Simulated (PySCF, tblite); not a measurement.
**C6H8BrFO: geometry, infrared bands and NMR shifts**

What infrared bands and NMR shifts should C6H8BrFO (`C[C@@H]1C[C@H](C(=O)Br)[C@@H]1F`) show?

Computed with tblite 0.8.0 and PySCF 2.14.0, with density-fitted response routines of our own, on a single molecule in the gas phase. Atoms count from 0, in the outputs and in this text.

## Step 1: The starting structure

17 atoms, charge 0, multiplicity 1; geometry from: force field or distance geometry start.

Bonds of the start (Å): C0–C1 1.51, C1–C2 1.52, C2–C3 1.52, C3–C4 1.46, C4–O5 1.22, C4–Br6 1.91, C3–C7 1.51, C7–F8 1.37, C7–C1 1.49, C0–H9 1.09, C0–H10 1.12, C0–H11 1.11, C1–H12 1.13, C2–H13 1.11, C2–H14 1.11, C3–H15 1.14, C7–H16 1.11.

## Step 2: Geometry optimisation with GFN2-xTB

What the job is given:

```
{"job": {"kind": "relax", "xc": "GFN2-xTB", "basis": "xTB"}, "charge": 0, "multiplicity": 1}
C      2.082900     0.280300    -0.571300
C      0.955400     0.171800     0.430700
C      0.141600    -1.101500     0.275600
C     -1.085200    -0.246000     0.558300
C     -2.249800    -0.420100    -0.310200
O     -2.317500    -1.176900    -1.266600
Br    -3.795100     0.651100     0.044400
C     -0.272800     0.960900     0.145700
F     -0.513600     1.237100    -1.174100
H      2.417400    -0.705600    -0.906400
H      1.768700     0.869800    -1.466500
H      2.869700     0.876600    -0.060100
H      1.271000     0.364200     1.500800
H      0.358000    -1.852400     1.056900
H      0.191500    -1.484500    -0.762700
H     -1.336000    -0.219000     1.671800
H     -0.493300     1.806300     0.823800
```

On the command line:

```console
$ OMP_NUM_THREADS=1 python probes_run.py task.json out
```

The driver reads the jobs from task.json and runs them one after another.

**Question.** This job is followed by: GFN2-xTB harmonic vibrations, gas phase; GIAO PBE0/pcSseg-1 NMR shielding, non-relativistic, gas phase. What will the session give for the following? strongest single infrared mode (GFN2-xTB); zero-point energy (GFN2-xTB); 13C shifts against TMS (PBE0/pcSseg-1); 1H shifts against TMS (PBE0/pcSseg-1, means over atoms taken as alike); 17O shifts against H2O (PBE0/pcSseg-1); 79Br shifts against HBr (PBE0/pcSseg-1); 19F shifts against CFCl3 (PBE0/pcSseg-1); surface potential, least and greatest.

As calculated:

```
                                                              quantity                                    value
                             strongest single infrared mode (GFN2-xTB)                    1851 cm⁻¹, 415 km/mol
                                          zero-point energy (GFN2-xTB)                            80.8 kcal/mol
                                13C shifts against TMS (PBE0/pcSseg-1)  193.9, 90.7, 60.9, 37.1, 25.7, 15.7 ppm
1H shifts against TMS (PBE0/pcSseg-1, means over atoms taken as alike)   5.46, 4.06, 2.53, 2.13, 1.86, 1.28 ppm
                                17O shifts against H2O (PBE0/pcSseg-1)                                626.3 ppm
                               79Br shifts against HBr (PBE0/pcSseg-1)                                 1134 ppm
                              19F shifts against CFCl3 (PBE0/pcSseg-1)                               -217.7 ppm
                                 surface potential, least and greatest                       -1.19 V and 1.32 V
```

The optimisation took 148 steps and gained 0.684 eV; among the close pairs (by a distance rule), C4–Br6 changed most, from 1.913 to 1.969 Å. All 45 modes are real, so the xTB geometry is a minimum. The strongest single mode, at 1851 cm⁻¹, moves mainly C4 and O5. GFN2-xTB is a fitted tight-binding method: band positions and strengths are rough. Its intensities can rank the bands wrongly. C4 stands next to heavy halogen, whose spin-orbit shielding this run leaves out, so the computed shift lies too far downfield, most of all for carbon beside Br or I. H16 (hydrogen on an sp3 CH bonded to F) lies farthest downfield among hydrogen, at 5.46 ppm; its carbon carries F, an electronegative neighbour. At PBE0/pcSseg-1: Shielding is most anisotropic at Br6 (span 2209 ppm, paramagnetic term -1635 ppm). By nearest atom (PBE0/pcSseg-1), the HOMO sits on Br6 76 %; O5 15 % and the LUMO on C4 46 %; O5 28 %. Spin-orbit coupling is left out, which matters for shieldings and couplings at and beside the heavy atoms.

Wall times with 17 atoms in the input: PBE0/pcSseg-1 NMR shielding in PySCF, 64 s, on one thread of Arm Neoverse V1. The hosts were shared with other jobs, which can slow a run.
